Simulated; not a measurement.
# Ta2Si2O: from a guess to a relaxed structure, part 3 of 3

Aim: relax a trial structure of Ta2Si2O and see where it ends.

DFT PBE, scalar-relativistic, plane waves, PAW.

**6. Relaxation on the finer mesh**

The end of the coarse run is made exact in the group found at a tolerance of 0.06 Å and reduced to its primitive cell.

Input file input.yaml:

```yaml
crystal:
  lattice:
    - [-1.6402070129, 1.6402070129, 6.8566227046]
    - [1.6402070129, -1.6402070129, 6.8566227046]
    - [1.6402070129, 1.6402070129, -6.8566227046]
  atoms:
    - { symbol: Ta, position: [0.3962942712, 0.3962942712, 0.0] }
    - { symbol: Ta, position: [0.6037057288, 0.6037057288, 0.0] }
    - { symbol: Si, position: [0.75, 0.25, 0.5] }
    - { symbol: Si, position: [0.25, 0.75, 0.5] }
    - { symbol: O, position: [0.0, 0.0, 0.0] }
basis:
  ecutwfc: 420
kpoints:
  mp_grid: { grid: [16, 16, 16] }
hamiltonian:
  xc: pbe
scf:
  occupations: { method: gaussian, width: 0.1 }
output:
  forces: true
  stress: true
  eigenvalues: true
  write_density: true
  write_potential: true
  elf: true
  volumetric_format: npy
relax:
  adjacent_minimum: "off"
  f_tol: 0.01
  max_steps: 80
  cell: { stress_tol: 0.05 }
```

Run with:

```sh
$ dft run input.yaml --threads 1 --pin off --max-ram 2560MiB --backend cpu --events-out ev --progress --plain --runs-dir out
```

What it wrote:

```text
Warning: RAYON_NUM_THREADS=1 ignored (pool sized by the plan → 1); use --threads N
basis.fft_grid_basis auto: the FFT boxes are laid along the combinations [[1, -1, 0], [0, 1, 0], [1, 0, 1]] of the cell's own vectors, 4.639, 7.238 and 3.280 Å long. The dense box has 32×50×24 points. Along the cell's own vectors, as sized, it would have 50×50×50, 3.26 times as many. Of the 16 symmetry operations that the crystal satisfies within crystal.symmetry.tolerance (time reversal apart; of a slab, those that keep its plane) the dense box along the cell's own vectors carries 16, and the one as laid loses 14 of those. basis.fft_grid_basis: typed keeps the cell's own vectors: state it where this run's energies or levels are differenced outside the engine with another run's, or held beside a run that keeps those vectors. Those combinations have planes normal to reciprocal vector 3, as the cell's own vectors have. Each planar average written beside output.write_density, output.write_potential has a row for each plane of the box: 24. The volumetric files lie along those combinations, not along the cell's own vectors: a cube or XSF file states them, and fields.json those of NumPy files.
[... 10 set-up lines as earlier in the session ...]
Crystal: 5 atoms, lattice volume = 73.785 Å³
Basis set: ecut = 420 eV, 1475 PW (Γ), FFT grids on a1−a2, a2, a1+a3, exchange–correlation on 64×100×48 points (8 copies of the dense FFT grid, shifted against one another)
Bands: 25, of which v1, the nominal top of the filled ones, is band 20 counted from 1 (19 counted from 0)
[... 1 set-up line as earlier in the session ...]
Space group: I4/mmm (ITA 139), of the structure as read, at distance tolerance 4.2e-5 Å
k-points: 349 of 4096
[... 10 set-up lines as earlier in the session ...]
SCF iter   1: F=—  HF=-21701.314707 eV  |F-HF|=—  |Δ(HF+E_count)|=         —  Δρ=9.87e-3  dr2=1.68e-1  ethr=1.77e-3  ⟨swp⟩=5.6  Hψ=41392  notcnv=0
preconditioner: auto → Kerker (q_TF=auto, 2.464 Å⁻¹)  [metal: Δε(μ)=0.003 eV  Ē_g=7.186 eV  σ=0.100 eV  W_gap=0.02  n_scr=20 (ndim 8)  ℏωp=21.2 eV  f_vac=0.000  D(μ)=2.32/eV (n_scr^D=20)]
SCF iter   2: F=—  HF=-21701.298409 eV  |F-HF|=—  |Δ(HF+E_count)|=   1.63e-2  Δρ=4.93e-3  dr2=5.32e-2  ethr=4.20e-4  ⟨swp⟩=1.1  Hψ=11555  notcnv=0
SCF iter   3: F=—  HF=-21701.292021 eV  |F-HF|=—  |Δ(HF+E_count)|=   6.39e-3  Δρ=9.00e-4  dr2=9.48e-4  ethr=1.33e-4  ⟨swp⟩=2.0  Hψ=11008  notcnv=0
SCF iter   4: F=—  HF=-21701.291931 eV  |F-HF|=—  |Δ(HF+E_count)|=   9.08e-5  Δρ=3.05e-4  dr2=1.30e-4  ethr=2.37e-6  ⟨swp⟩=2.1  Hψ=11589  notcnv=0
SCF iter   5: F=—  HF=-21701.291912 eV  |F-HF|=—  |Δ(HF+E_count)|=   1.81e-5  Δρ=7.20e-5  dr2=9.54e-6  ethr=3.26e-7  ⟨swp⟩=2.0  Hψ=10347  notcnv=0
SCF iter   6: F=—  HF=-21701.291885 eV  |F-HF|=—  |Δ(HF+E_count)|=   2.75e-5  Δρ=2.01e-5  dr2=4.21e-7  ethr=2.39e-8  ⟨swp⟩=2.3  Hψ=11189  notcnv=0  defer=5
SCF iter   7: F=-21701.291885 eV  HF=-21701.291885 eV  |F-HF|=2.88e-9  |Δ(HF+E_count)|=   2.75e-9  Δρ=3.57e-6  dr2=1.23e-8  ethr=2.50e-10  ⟨swp⟩=11.0  Hψ=63576  notcnv=0
SCF 1 converged in 7 iterations: F = -21701.291885 eV  dr2 = 1.23e-8
relax step   1: F+E_penalty+E_count = -21701.29188491 eV  Δ(F+E_penalty+E_count) = +0.000e0 eV  max|allowed force component| = 6.628e-2 eV/Å  Δτ_max = 0.0000 Å  P = +0.001 GPa  Ω = 73.785 Å³  (7 SCF iters, dr2 threshold 1.00e-7 eV, accepted)
Crystal: 5 atoms, lattice volume = 73.881 Å³
[... 2 set-up lines as earlier in the session ...]
iter 1 solved again at ethr=6.34e-6 eV; its pass at ethr=3.10e-3 eV (dr2=2.54e-3 eV) is discarded
SCF iter   1: F=—  HF=-21701.292233 eV  |F-HF|=—  |Δ(HF+E_count)|=         —  Δρ=1.04e-3  dr2=2.54e-3  ethr=6.34e-6  ⟨swp⟩=1.0  Hψ=38072  notcnv=0
preconditioner: auto → Kerker (q_TF=auto, 2.463 Å⁻¹)  [metal: Δε(μ)=0.013 eV  Ē_g=7.152 eV  σ=0.100 eV  W_gap=0.07  n_scr=20 (ndim 8)  ℏωp=21.2 eV  f_vac=0.000  D(μ)=2.37/eV (n_scr^D=20)]
SCF iter   2: F=—  HF=-21701.291957 eV  |F-HF|=—  |Δ(HF+E_count)|=   2.76e-4  Δρ=5.19e-4  dr2=7.40e-4  ethr=6.34e-6  ⟨swp⟩=1.1  Hψ=8751  notcnv=0
SCF iter   3: F=—  HF=-21701.291850 eV  |F-HF|=—  |Δ(HF+E_count)|=   1.06e-4  Δρ=6.40e-5  dr2=1.24e-5  ethr=1.85e-6  ⟨swp⟩=2.0  Hψ=10418  notcnv=0
SCF iter   4: F=—  HF=-21701.291822 eV  |F-HF|=—  |Δ(HF+E_count)|=   2.87e-5  Δρ=2.42e-5  dr2=1.46e-6  ethr=3.10e-8  ⟨swp⟩=2.0  Hψ=11983  notcnv=0
iter 5 did not close the SCF: its close was put off for the readings that it lacked (scf_convergence_deferred on its scf_iter line)
SCF iter   5: F=-21701.291821 eV  HF=-21701.291821 eV  |F-HF|=4.46e-8  |Δ(HF+E_count)|=   2.53e-7  Δρ=7.06e-6  dr2=7.55e-8  ethr=3.65e-9  ⟨swp⟩=2.0  Hψ=10010  notcnv=0
SCF iter   6: F=-21701.291821 eV  HF=-21701.291821 eV  |F-HF|=1.13e-10  |Δ(HF+E_count)|=   1.48e-8  Δρ=1.59e-6  dr2=1.77e-9  ethr=1.89e-10  ⟨swp⟩=6.1  Hψ=54380  notcnv=0
SCF 2 converged in 6 iterations: F = -21701.291821 eV  dr2 = 1.77e-9
relax step   2: F+E_penalty+E_count = -21701.29182141 eV  Δ(F+E_penalty+E_count) = +6.349e-5 eV  max|allowed force component| = 6.245e-2 eV/Å  Δτ_max = 0.0056 Å  P = -0.045 GPa  Ω = 73.881 Å³  energy of the carried Pulay correction = -1.263e-4 eV  (6 SCF iters, dr2 threshold 2.75e-7 eV, accepted)
Crystal: 5 atoms, lattice volume = 73.820 Å³
iter 1 solved again at ethr=1.90e-6 eV; its pass at ethr=3.10e-3 eV (dr2=7.60e-4 eV) is discarded
SCF iter   1: F=—  HF=-21701.292261 eV  |F-HF|=—  |Δ(HF+E_count)|=         —  Δρ=6.46e-4  dr2=7.73e-4  ethr=1.90e-6  ⟨swp⟩=1.0  Hψ=38052  notcnv=0
preconditioner: auto → Kerker (q_TF=auto, 2.463 Å⁻¹)  [metal: Δε(μ)=0.008 eV  Ē_g=7.148 eV  σ=0.100 eV  W_gap=0.04  n_scr=20 (ndim 8)  ℏωp=21.2 eV  f_vac=0.000  D(μ)=2.41/eV (n_scr^D=20)]
SCF iter   2: F=—  HF=-21701.292165 eV  |F-HF|=—  |Δ(HF+E_count)|=   9.58e-5  Δρ=3.03e-4  dr2=1.94e-4  ethr=1.90e-6  ⟨swp⟩=1.1  Hψ=8751  notcnv=0
SCF iter   3: F=—  HF=-21701.292109 eV  |F-HF|=—  |Δ(HF+E_count)|=   5.63e-5  Δρ=3.23e-5  dr2=1.90e-6  ethr=4.86e-7  ⟨swp⟩=2.0  Hψ=10456  notcnv=0
iter 4 did not close the SCF: its close was put off for the readings that it lacked (scf_convergence_deferred on its scf_iter line)
SCF iter   4: F=-21701.292109 eV  HF=-21701.292109 eV  |F-HF|=1.34e-7  |Δ(HF+E_count)|=   1.57e-8  Δρ=1.04e-5  dr2=1.83e-7  ethr=4.74e-9  ⟨swp⟩=2.0  Hψ=12229  notcnv=0
iter 5 did not close the SCF: its close was put off for the readings that it lacked (scf_convergence_deferred on its scf_iter line)
SCF iter   5: F=-21701.292109 eV  HF=-21701.292109 eV  |F-HF|=8.69e-9  |Δ(HF+E_count)|=   2.26e-8  Δρ=2.66e-6  dr2=1.40e-8  ethr=4.57e-10  ⟨swp⟩=2.1  Hψ=10634  notcnv=0
SCF iter   6: F=-21701.292109 eV  HF=-21701.292109 eV  |F-HF|=2.40e-10  |Δ(HF+E_count)|=   2.52e-9  Δρ=8.01e-7  dr2=6.43e-10  ethr=3.50e-11  ⟨swp⟩=5.8  Hψ=50764  notcnv=0
SCF 3 converged in 6 iterations: F = -21701.292109 eV  dr2 = 6.43e-10
relax step   3: F+E_penalty+E_count = -21701.29210913 eV  Δ(F+E_penalty+E_count) = -2.877e-4 eV  max|allowed force component| = 1.952e-3 eV/Å  Δτ_max = 0.0030 Å  P = +0.031 GPa  Ω = 73.820 Å³  energy of the carried Pulay correction = -4.657e-5 eV  (6 SCF iters, dr2 threshold 2.44e-7 eV, accepted)
Initial wavefunctions: pseudopotential atomic-orbital guess (no wavefunctions were taken with the density)
iter 1 solved again at ethr=9.57e-7 eV; its pass at ethr=3.10e-3 eV (dr2=3.83e-4 eV) is discarded
SCF iter   1: F=—  HF=-21701.292177 eV  |F-HF|=—  |Δ(HF+E_count)|=         —  Δρ=5.09e-6  dr2=3.72e-9  ethr=9.57e-7  ⟨swp⟩=3.0  Hψ=62058  notcnv=0
eigensolver tolerance schedule: the retry pair's looser diagonalisation over-reported the residual by 103041.74 of it (diagonalisation noise at an unbounded share of the residual, at the tolerance the schedule requests for it); recorded, not acted on — ethr = c·dr2/N_el stays at c = 1.0e-1
preconditioner: auto → Kerker (q_TF=auto, 2.463 Å⁻¹)  [metal: Δε(μ)=0.008 eV  Ē_g=7.152 eV  σ=0.100 eV  W_gap=0.05  n_scr=20 (ndim 8)  ℏωp=21.2 eV  f_vac=0.000  D(μ)=2.41/eV (n_scr^D=20)]
SCF iter   2: F=—  HF=-21701.292153 eV  |F-HF|=—  |Δ(HF+E_count)|=   2.40e-5  Δρ=2.44e-6  dr2=9.56e-10  ethr=9.29e-12  ⟨swp⟩=4.0  Hψ=22165  notcnv=0
SCF iter   3: F=—  HF=-21701.292153 eV  |F-HF|=—  |Δ(HF+E_count)|=   1.76e-9  Δρ=1.07e-6  dr2=2.40e-10  ethr=2.39e-12  ⟨swp⟩=2.0  Hψ=11361  notcnv=0
iter 4 did not close the SCF: its close was put off for the readings that it lacked (scf_convergence_deferred on its scf_iter line)
SCF iter   4: F=-21701.292153 eV  HF=-21701.292153 eV  |F-HF|=1.82e-11  |Δ(HF+E_count)|=  4.40e-10  Δρ=1.37e-7  dr2=3.44e-11  ethr=1.00e-12  ⟨swp⟩=2.0  Hψ=11457  notcnv=0
iter 5 did not close the SCF: its close was put off for the readings that it lacked (scf_convergence_deferred on its scf_iter line)
SCF iter   5: F=-21701.292153 eV  HF=-21701.292153 eV  |F-HF|=1.82e-11  |Δ(HF+E_count)|=  7.28e-12  Δρ=4.87e-8  dr2=4.95e-12  ethr=1.00e-12  ⟨swp⟩=1.0  Hψ=8725  notcnv=0
iter 6 did not close the SCF: its close was put off for the readings that it lacked (scf_convergence_deferred on its scf_iter line)
SCF iter   6: F=-21701.292153 eV  HF=-21701.292153 eV  |F-HF|=0.00e0  |Δ(HF+E_count)|=  7.28e-12  Δρ=1.20e-8  dr2=1.45e-13  ethr=1.00e-12  ⟨swp⟩=1.0  Hψ=8725  notcnv=0
iter 7 did not close the SCF: its close was put off for the readings that it lacked (scf_convergence_deferred on its scf_iter line)
SCF iter   7: F=-21701.292153 eV  HF=-21701.292153 eV  |F-HF|=7.28e-12  |Δ(HF+E_count)|=  1.46e-11  Δρ=4.67e-9  dr2=1.31e-14  ethr=1.00e-12  ⟨swp⟩=1.0  Hψ=8725  notcnv=0
SCF iter   8: F=-21701.292153 eV  HF=-21701.292153 eV  |F-HF|=7.28e-12  |Δ(HF+E_count)|=  7.28e-12  Δρ=2.26e-9  dr2=2.87e-15  ethr=1.00e-12  ⟨swp⟩=3.0  Hψ=27764  notcnv=0
SCF 4 converged in 8 iterations: F = -21701.292153 eV  dr2 = 2.87e-15
relax step   4: F+E_penalty+E_count = -21701.29215330 eV  Δ(F+E_penalty+E_count) = -4.418e-5 eV  max|allowed force component| = 1.936e-3 eV/Å  Δτ_max = 0.0000 Å  P = +0.032 GPa  Ω = 73.820 Å³  stress off target by 3.58e-2 GPa  SCF on the basis re-selected at this cell (its energy is not comparable with the rows above)  (8 SCF iters)
basis re-selected at this cell: Δ(F+E_penalty+E_count) = -4.418e-5 eV, ΔP = +0.001 GPa vs the last step (what re-selecting the basis moved, of the pressure what is left beyond the Pulay correction that the steps carried, after the strain that the cell walked since its last selection, with what the two solves' SCF thresholds leave and, on support functions, any second-order correction that the steps lacked; it is no measure of the basis error at this ecutwfc). This SCF's stress stands 3.58e-2 GPa from its target on what of the cell is left free (relax.cell.stress_tol is 5.00e-2 GPa) and its largest allowed force component is 1.94e-3 eV/Å (relax.f_tol is 1.00e-2 eV/Å): within both
SCF converged after 8 iterations
Free energy (F): -21701.292153 eV
Harris-Foulkes:  -21701.292153 eV  (|F-HF|=7.28e-12)
Internal energy: -21701.280121 eV  (E = F + TS)
E sigma→0 (E₀):  -21701.286137 eV
Entropy (-TS):   -0.012032 eV (-2.406 meV/atom)
Fermi energy:    14.447265 eV
--- Per-component energies (eV) ---
  E_band       = -254.279403
  E_kinetic    = 990.797942
  E_local      = -1822.917351  (includes V_loc(G=0)·N_el)
  E_nonlocal   = 129.452820
  E_hartree    = 655.869113
  E_xc         = -623.259640
  E_vxc        = -598.645874  (∫ρ·V_xc dr)
  E_paw        = -17975.410368  (= ΣΔE_a)
  E_vpaw       = -264.707754  (= ΣTr[D̂ρ^β])
  E_aug_tail   = 0.002588  (compensation charges beyond the density's cutoff)
  E_ewald      = -3055.815225
  E_smearing   = -0.012032  (= −TS)
  E_closure    = 0.000000  (closes the sum)
  Σ components = -21701.292153   (vs F -21701.292153, Δ=0.00e0)
--- Forces (eV/Å), atoms counted from 1 ---
  atom   1  Ta    -0.00000000    -0.00000000     0.00193607
  atom   2  Ta    -0.00000000    -0.00000000    -0.00193607
  atom   3  Si    -0.00000000     0.00000000     0.00000000
  atom   4  Si     0.00000000     0.00000000     0.00000000
  atom   5  O      0.00000000     0.00000000     0.00000000
  max |Σ_I F_I| component: 8.67e-18 eV/Å
--- Stress (GPa, compression-positive) ---
        0.035790       0.000000       0.000000
        0.000000       0.035790       0.000000
        0.000000       0.000000       0.025419
  P = ⅓ Tr σ = 0.0323 GPa (0.323 kbar)
--- Band table (eV; the first three rows and the last of 349) ---
  k-point 0: bands = ["-54.0731", "-54.0462", "-20.7813", "-20.5134", "-20.5134", "-20.4723", "-20.4723", "-20.3509", "-4.3874", "0.9415", "7.0318", "10.3222", "10.3222", "10.7699", "11.3325", "11.3325", "11.3343", "11.5635", "11.5690", "13.2471", "13.9081", "14.9468", "14.9468", "16.6244", "17.0860"]
  k-point 1: bands = ["-54.0724", "-54.0456", "-20.7787", "-20.5218", "-20.5208", "-20.4800", "-20.4796", "-20.3494", "-4.3675", "1.0352", "7.1553", "10.1680", "10.1922", "10.4818", "10.7604", "10.9390", "11.6857", "11.7639", "12.1231", "13.2118", "14.2593", "14.8821", "14.9639", "16.5615", "16.9109"]
  k-point 2: bands = ["-54.0707", "-54.0439", "-20.7712", "-20.5451", "-20.5419", "-20.5016", "-20.5001", "-20.3451", "-4.3134", "1.3182", "7.5097", "9.6167", "9.8450", "9.9077", "10.1536", "10.7465", "11.8949", "12.1104", "12.8568", "13.2823", "14.7984", "14.8219", "14.9738", "16.2493", "16.5389"]
  k-point 348: bands = ["-54.0729", "-54.0464", "-20.7678", "-20.5142", "-20.5142", "-20.4715", "-20.4715", "-20.3658", "-4.3785", "0.9494", "7.7656", "8.6508", "10.1816", "10.1816", "11.0180", "11.4776", "11.4776", "11.7651", "12.0068", "14.2242", "15.3751", "15.4275", "15.4275", "16.7972", "16.8893"]
--- Relaxed structure (3 steps of the walk, 3 accepted, 1 SCFs on fresh bases) ---
  F+E_penalty+E_count = -21701.29215330 eV   max|allowed force component| = 1.936e-3 eV/Å   (the final SCF, on the basis selected at the relaxed cell)
  cell:  # Å, volume = 73.8205 Å³
    - [-1.6412148695872357, 1.6412148695872357, 6.851505382109321]
    - [1.6412148695872357, -1.6412148695872357, 6.851505382109321]
    - [1.6412148695872357, 1.6412148695872357, -6.851505382109321]
  atoms:
    - { symbol: Ta, position: [0.3961037008983782, 0.3961037008983782, 8.148598800939029e-36] }
    - { symbol: Ta, position: [0.6038962991016215, 0.6038962991016215, 2.928133932978323e-35] }
    - { symbol: Si, position: [0.7499999999999999, 0.24999999999999994, 0.4999999999999999] }
    - { symbol: Si, position: [0.24999999999999994, 0.7499999999999999, 0.4999999999999999] }
    - { symbol: O, position: [-1.8974977376394895e-20, -1.8974977376394835e-20, 4.861919021964693e-35] }
```

Wall time 85 s (1 thread of Intel Xeon 6975P-C (Granite Rapids), shared host); peak memory 0.8 GiB.

Relaxation path:

```
step  E - E(step 1) (eV/cell)  largest force component (eV/Å)  pressure (GPa)  volume (Å³)
   1                   0.0000                          0.0663            0.00        73.78
   2                   0.0001                          0.0624           -0.05        73.88
   3                  -0.0002                          0.0020            0.03        73.82
   4                  -0.0003                          0.0019            0.03        73.82
```

Step 1 is the start. Step 4 repeats the geometry before it on a plane-wave basis chosen anew for that cell, so its energy need not be comparable with the rows above.

Lengths and angles in the start's conventional setting:

|  | before | after | change |
| --- | --- | --- | --- |
| a (Å) | 3.280 | 3.282 | +0.1 % |
| b (Å) | 3.280 | 3.282 | +0.1 % |
| c (Å) | 13.713 | 13.703 | -0.1 % |
| volume (Å³/atom) | 14.76 | 14.76 | 0.0 % |
| shortest distance (Å) | 2.320 | 2.321 | +0.1 % |
| space group (0.01 Å) | I4/mmm | I4/mmm | same |

Forces and stress were held to the start's 16 operations: a distortion of lower symmetry was not tested.

Axes a, b and c in the maps are those of this run's conventional cell (a, b, c = 3.282, 3.282, 13.703 Å).

Density in a lattice plane of the grid's cell (edges 3.28 and 13.70 Å, at 0.000 of the third edge), which holds Ta and Si and O.

Ten even steps from '0' (0.07 e/Å³) to '9' (7.60 e/Å³):
```
100000
000000
000000
000000
000000
000000
410001
440004
310001
000000
310001
440004
410001
000000
000000
000000
000000
000000
100000
930003
```
Columns run along the first of these edges and rows up along the second, over one cell in 6 and 20 even steps from the bottom left corner. Atoms in the plane (fractional): Ta at (0.00, 0.40), Ta at (0.00, 0.60), Si at (0.50, 0.75), Si at (0.50, 0.25), O at (0.00, 0.00).

ELF in the same plane.

Ten even steps from ' ' (0.02) to '@' (0.79):
```
@@##::..::##
....==**==..
  ::##@@##::
  --######--
::++--++--++
--++%%##%%++
@@++==@@==++
  %%--**--%%
%%++......++
**==..  ..==
%%++......++
  %%--**--%%
@@++==@@==++
--++%%##%%++
::++--++--++
  --######--
  ::##@@##::
....==**==..
@@##::..::##
--@@==  ==@@
```
Columns run along the first of these edges and rows up along the second, over one cell in 6 and 20 even steps from the bottom left corner. Atoms in the plane (fractional): Ta at (0.00, 0.40), Ta at (0.00, 0.60), Si at (0.50, 0.75), Si at (0.50, 0.25), O at (0.00, 0.00).

Both are smooth fields of the valence electrons: close to the nuclei they are not physical.

The highest ELF values outside the cores: 0.83 in the shell around O, 0.6 Å from O; 0.79 on the Si–Si line, 1.2 Å from Si.

**7. Variant: occupations.method methfessel_paxton, occupations.width 0.025, dr2_threshold 1.0e-05**

Input file input.yaml:

```yaml
crystal:
  lattice:
    - [-1.6412148696, 1.6412148696, 6.8515053821]
    - [1.6412148696, -1.6412148696, 6.8515053821]
    - [1.6412148696, 1.6412148696, -6.8515053821]
  atoms:
    - { symbol: Ta, position: [0.3961037009, 0.3961037009, 0.0] }
    - { symbol: Ta, position: [0.6038962991, 0.6038962991, 0.0] }
    - { symbol: Si, position: [0.75, 0.25, 0.5] }
    - { symbol: Si, position: [0.25, 0.75, 0.5] }
    - { symbol: O, position: [0.0, 0.0, 0.0] }
basis:
  ecutwfc: 420
kpoints:
  mp_grid: { grid: [16, 16, 16] }
hamiltonian:
  xc: pbe
scf:
  occupations: { method: methfessel_paxton, width: 0.025 }
  convergence: { dr2_threshold: 1.0e-05 }
output:
  forces: true
  eigenvalues: true
  stress: true
```

Run with:

```sh
$ dft run input.yaml --threads 1 --pin off --max-ram 2560MiB --backend cpu --events-out ev --progress --plain --runs-dir out
```

What it wrote (excerpt; [...] marks lines left out):

```text
Warning: scf.convergence.dr2_threshold = 1e-5 eV is looser than this run's default, which is 1e-7 eV or tighter. The error in the forces grows as the threshold's square root, so leave the key out unless less accurate forces are enough
Warning: output.stress: scf.convergence.dr2_threshold = 1e-5 eV is looser than the 5e-10 eV advised for a printed stress (1e-10 eV for each atom of the cell: 5). What an SCF threshold leaves in a stress goes as its square root, and in the free energy as the threshold itself, and one [...]
Warning: RAYON_NUM_THREADS=1 ignored (pool sized by the plan → 1); use --threads N
[...]
[... 1 set-up line as earlier in the session ...]
[...]
Free energy (F): -21701.286500 eV
[...]
E sigma→0 (E₀):  -21701.286499 eV
Entropy (-TS):   -0.000004 eV (-0.001 meV/atom)
Fermi energy:    14.451474 eV
[...]
--- Forces (eV/Å), atoms counted from 1 ---
  atom   1  Ta     0.00000000     0.00000000    -0.00859230
  atom   2  Ta     0.00000000    -0.00000000     0.00859230
  atom   3  Si     0.00000000     0.00000000     0.00000000
  atom   4  Si     0.00000000    -0.00000000     0.00000000
  atom   5  O     -0.00000000     0.00000000     0.00000000
[...]
--- Stress (GPa, compression-positive) ---
       -0.035206       0.000000       0.000000
        0.000000      -0.035206       0.000000
        0.000000       0.000000       0.109975
  P = ⅓ Tr σ = 0.0132 GPa (0.132 kbar)
--- Band table (eV; the first three rows and the last of 349) ---
[... band rows left out ...]
[...]
```

It took 16 s on 1 thread of Intel Xeon 6975P-C (Granite Rapids), shared host; peak memory 0.73 GiB.

```tsv
run	ending	energy change	pressure (GPa)	gap (eV)	force (eV/Å)	cycles	time
step 6	converged	0	0.0	0.00	0.00	-	85 s
variant	converged	-0.1 meV/atom (σ→0)	0.0	0.00	0.01	5	16 s
```

Changing the smearing and convergence setting hardly moves the energy: -0.1 meV/atom.

**8. Outcome**

What follows sums up all 3 parts. Changes of volume or cell count from the first structure of part 1.

```
                                                              quantity                                                                       value
                                symmetry at the end (tolerance 0.05 Å)                                                space group I4/mmm (No. 139)
                                                     conventional cell  a = 3.282 Å, b = 3.282 Å, c = 13.703 Å, α = 90.00°, β = 90.00°, γ = 90.00°
                                                                volume                                                               14.76 Å³/atom
energy over the elements (uncorrected; H, N, O, F and Cl as molecules)                                                               -0.04 eV/atom
                                                       gap on the mesh                                                                none (metal)
```

The space group I4/mmm (No. 139) is kept, and the volume per atom grows by 5.3 % from the first guess. The formation energy of this structure is too near zero to say whether it is bound against the elements. No finished test with a distortion of lower symmetry is shown, so the end may be a saddle point. Spin-orbit coupling is left out for Ta. Other magnetic orders were not searched.
